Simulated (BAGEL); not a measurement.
# singlet C2H3ClNSi+, step by step

Aim: a single-point energy (singlet C2H3ClNSi+, HF/6-31G*), then a single-point energy (doublet C2H3ClNSi, NEVPT2(3,3)/6-31G*), then the energy (doublet C2H3ClNSi, CASPT2(3,3)/6-31G*) of C2H3ClNSi. 

The results are computed with BAGEL 1.2.2.

## 1. Starting point

C2H3ClNSi+ has 8 atoms, charge +1, and is taken as a singlet. As SMILES of the parent species, `C[Si](Cl)C#N`. The C1–H6 distance was set to 1.476 Å, away from the relaxed value. That shape belongs to the parent species and isn't relaxed for this state.

Bond lengths: C1–Si2 1.857 Å, Si2–Cl3 2.045 Å, Si2–C4 1.842 Å, C4–N5 1.154 Å, C1–H7 1.091 Å, C1–H8 1.092 Å. Angles: C1–Si2–Cl3 112.0°, C1–Si2–C4 109.8°, Cl3–Si2–C4 107.5°, Si2–C4–N5 174.6°, Si2–C1–H7 110.5°, Si2–C1–H8 109.7°, H7–C1–H8 109.0°. A long bond or contact: C1–H6 1.476 Å.

## 2. A single-point energy at HF/6-31G(d) (density fitting with svp-jkfit, spherical functions) (run 1)

File calc.json:

```json
{ "bagel" : [

{
  "title" : "molecule",
  "basis" : "6-31gs.json",
  "df_basis" : "svp-jkfit",
  "geometry" : [
    { "atom" : "C", "xyz" : [ -1.41636485, -0.40332047,  1.83330835 ] },
    { "atom" : "Si", "xyz" : [  1.05860946,  1.85112280,  0.78035295 ] },
    { "atom" : "Cl", "xyz" : [  4.61960937,  0.45083574,  1.32346024 ] },
    { "atom" : "C", "xyz" : [  0.69370334,  2.49570838, -2.62077612 ] },
    { "atom" : "N", "xyz" : [  0.38378826,  3.07982273, -4.69928589 ] },
    { "atom" : "H", "xyz" : [ -1.13496951, -2.81852651,  0.46638441 ] },
    { "atom" : "H", "xyz" : [ -1.25592710, -0.75669925,  3.85796092 ] },
    { "atom" : "H", "xyz" : [ -3.28492604,  0.37675848,  1.43419819 ] }
  ]
},
{ "title" : "hf", "charge" : 1 },
{ "title" : "print", "file" : "orbitals.molden", "orbitals" : "true" }

]}
```

The basis set 6-31G* is read from a file made from the Basis Set Exchange's data (not shown).

Started as:

```bash
$ BAGEL_NUM_THREADS=1 BAGEL calc.json > calc.out
```

Standard output:

```text
* using 1 threads per process

  ===============================================================
  ===============================================================

  *** Geometry ***

  { "atom" : "C", "xyz" : [     -1.416365,     -0.403320,      1.833308 ] },
  { "atom" : "Si", "xyz" : [      1.058609,      1.851123,      0.780353 ] },
  { "atom" : "Cl", "xyz" : [      4.619609,      0.450836,      1.323460 ] },
[... 4 lines of this table left out ...]
  { "atom" : "H", "xyz" : [     -3.284926,      0.376758,      1.434198 ] },

  Number of auxiliary basis functions:      537

  Since a DF basis is specified, we compute 2- and 3-index integrals:
    o Being stored without compression. Storage requirement is 0.030 GB

  Number of basis functions:       84
  Number of electrons      :       53

    * METHOD: MOLECULE                             0.22

  *** RHF ***

  === Nuclear Repulsion ===
   237.2091961346

      * DIIS with orbital gradients will be used.

  === RHF iteration (6-31gs.json) ===
      0       -879.67350369          0.02305149           0.07
      1       -879.73736877          0.02335661           0.06
      2       -879.97232347          0.00214071           0.06
[... 14 lines of this table left out ...]
     17       -879.97723016          0.00000001           0.07
    * SCF iteration converged.

    * Permanent dipole moment:
           (    1.227727,    -0.124667,    -1.802668) a.u.

    * METHOD: HF                                   1.40

    * METHOD: PRINT                                0.01

  ===============================================================
```

Run time: 1.9 s. Hardware: 1 thread of Intel Xeon 6975P-C (Granite Rapids), shared host; peak memory 0.15 GiB.

## 3. Doublet neutral C2H3ClNSi: a single-point energy at NEVPT2(3,3)/6-31G(d) (density fitting with svp-jkfit, spherical functions) (run 2)

File input.json:

```json
{ "bagel": [

{
  "title": "molecule",
  "basis": "6-31gs.json",
  "df_basis": "svp-jkfit",
  "angstrom": false,
  "geometry": [
    { "atom": "C", "xyz": [ -1.41636485, -0.40332047,  1.83330835 ] },
    { "atom": "Si", "xyz": [  1.05860946,  1.85112280,  0.78035295 ] },
    { "atom": "Cl", "xyz": [  4.61960937,  0.45083574,  1.32346024 ] },
    { "atom": "C", "xyz": [  0.69370334,  2.49570838, -2.62077612 ] },
    { "atom": "N", "xyz": [  0.38378826,  3.07982273, -4.69928589 ] },
    { "atom": "H", "xyz": [ -1.13496951, -2.81852651,  0.46638441 ] },
    { "atom": "H", "xyz": [ -1.25592710, -0.75669925,  3.85796092 ] },
    { "atom": "H", "xyz": [ -3.28492604,  0.37675848,  1.43419819 ] }
  ]
},
{ "title": "hf", "charge": 1 },
{ "title": "casscf", "nstate": 1, "nact": 3, "nclosed": 25, "nspin": 1, "active": [22, 27, 30], "maxiter": 200, "natocc": true },
{
  "title": "nevpt2",
  "nstate": 1,
  "nact": 3,
  "nclosed": 25,
  "nspin": 1,
  "active": [22, 27, 30],
  "maxiter": 200,
  "natocc": true,
  "ncore": 13
},
{ "title": "print", "file": "orbitals.molden", "orbitals": true }

]}
```

The basis set 6-31G* is read from a file made from the Basis Set Exchange's data (not shown).

Started as:

```bash
$ BAGEL_NUM_THREADS=1 BAGEL input.json > input.out
```

Standard output:

```text
* using 1 threads per process

  ===============================================================
  ===============================================================

  *** Geometry ***

  { "atom" : "C", "xyz" : [     -1.416365,     -0.403320,      1.833308 ] },
  { "atom" : "Si", "xyz" : [      1.058609,      1.851123,      0.780353 ] },
  { "atom" : "Cl", "xyz" : [      4.619609,      0.450836,      1.323460 ] },
[... 4 lines of this table left out ...]
  { "atom" : "H", "xyz" : [     -3.284926,      0.376758,      1.434198 ] },

[... 23 lines left out ...]
    * SCF iteration converged.
[... 1 line left out ...]
    * Permanent dipole moment:
[... 28 lines left out ...]
    * Second-order optimization converged. *
[... 11 lines left out ...]
     * ci vector, state   0, <S^2> = 0.7500
[... 3 lines left out ...]
    * METHOD: CASSCF                               4.15

    * freezing 13 orbitals

  === DF-NEVPT2 calculation ===

    * 3-index integral transformation done
    * assembly done

      NEVPT2 correlation energy:   -0.5782389326      0.14

          (+0)     -0.5004324565
          (+0)'    -0.0182072276
          (+1)     -0.0139152997
          (+1)'    -0.0003664737
          (+2)     -0.0003448744
          (-1)     -0.0399999394
          (-1)'    -0.0010068139
          (-2)     -0.0039658474

      NEVPT2 total energy:       -880.9066226611

    * METHOD: NEVPT2                               0.27

    * METHOD: PRINT                                0.01

  ===============================================================
```

Wall time 6.6 s (1 thread of Intel Xeon 6975P-C (Granite Rapids), shared host); peak memory 0.15 GiB.

## 4. Doublet neutral C2H3ClNSi: a single-point energy at CASPT2(3,3)/6-31G(d) (density fitting with svp-jkfit, spherical functions) (run 3)

File input.json:

```json
{ "bagel" : [

{
  "title" : "molecule",
  "basis" : "6-31gs.json",
  "df_basis" : "svp-jkfit",
  "angstrom" : false,
  "geometry" : [
    { "atom" : "C", "xyz" : [    -1.41636485,    -0.40332047,     1.83330835 ] },
    { "atom" : "Si", "xyz" : [     1.05860946,     1.85112280,     0.78035295 ] },
    { "atom" : "Cl", "xyz" : [     4.61960937,     0.45083574,     1.32346024 ] },
    { "atom" : "C", "xyz" : [     0.69370334,     2.49570838,    -2.62077612 ] },
    { "atom" : "N", "xyz" : [     0.38378826,     3.07982273,    -4.69928589 ] },
    { "atom" : "H", "xyz" : [    -1.13496951,    -2.81852651,     0.46638441 ] },
    { "atom" : "H", "xyz" : [    -1.25592710,    -0.75669925,     3.85796092 ] },
    { "atom" : "H", "xyz" : [    -3.28492604,     0.37675848,     1.43419819 ] }
  ]
},

{ "title" : "hf", "charge" : 1 },

{ "title" : "casscf", "nstate" : 1, "nact" : 3, "nclosed" : 25, "nspin" : 1, "active" : [22, 27, 30], "maxiter" : 200, "natocc" : true },

{ "title" : "print", "file" : "orbitals.molden", "orbitals" : true },

{ "title" : "smith", "method" : "caspt2", "ms" : true, "xms" : true, "sssr" : true, "shift" : 0.2, "shift_imag" : true, "ncore" : 13 }

]}
```

The basis set 6-31G* is read from a file made from the Basis Set Exchange's data (not shown).

Started as:

```bash
$ BAGEL_NUM_THREADS=1 BAGEL input.json > input.out
```

Standard output:

```text
* using 1 threads per process

  ===============================================================
  ===============================================================

  *** Geometry ***

  { "atom" : "C", "xyz" : [     -1.416365,     -0.403320,      1.833308 ] },
  { "atom" : "Si", "xyz" : [      1.058609,      1.851123,      0.780353 ] },
  { "atom" : "Cl", "xyz" : [      4.619609,      0.450836,      1.323460 ] },
[... 4 lines of this table left out ...]
  { "atom" : "H", "xyz" : [     -3.284926,      0.376758,      1.434198 ] },

[... 25 lines left out ...]
    * Permanent dipole moment:
[... 40 lines left out ...]
     * ci vector, state   0, <S^2> = 0.7500
[... 21 lines left out ...]
       #      aibj      arbs      arbi      airj      risj      airs      arst      rist         Etot      error   time
[... 9 lines left out ...]
      ------------------------------------------------------------------------------------------------------------------

    * CASPT2 energy : state  0     -880.9128340271
        w/o shift correction       -880.9086598498
        reference weight              0.8161485448

    * METHOD: SMITH                                0.66

  ===============================================================
```

It took 6.9 s on 1 thread of Intel Xeon 6975P-C (Granite Rapids), shared host; peak memory 0.2 GiB.

## 5. Results

| quantity | value |
| --- | --- |
| run 1, HF/6-31G*: total energy | -879.97723 Eh |
| run 1, HF/6-31G*: HOMO energy | -18.26 eV |
| run 1, HF/6-31G*: LUMO energy | -7.76 eV |
| run 1, HF/6-31G*: HOMO–LUMO gap | 10.49 eV |
| doublet neutral C2H3ClNSi, run 2: total energy | -880.90662 Eh |
| doublet neutral C2H3ClNSi, run 3: total energy | -880.91283 Eh |
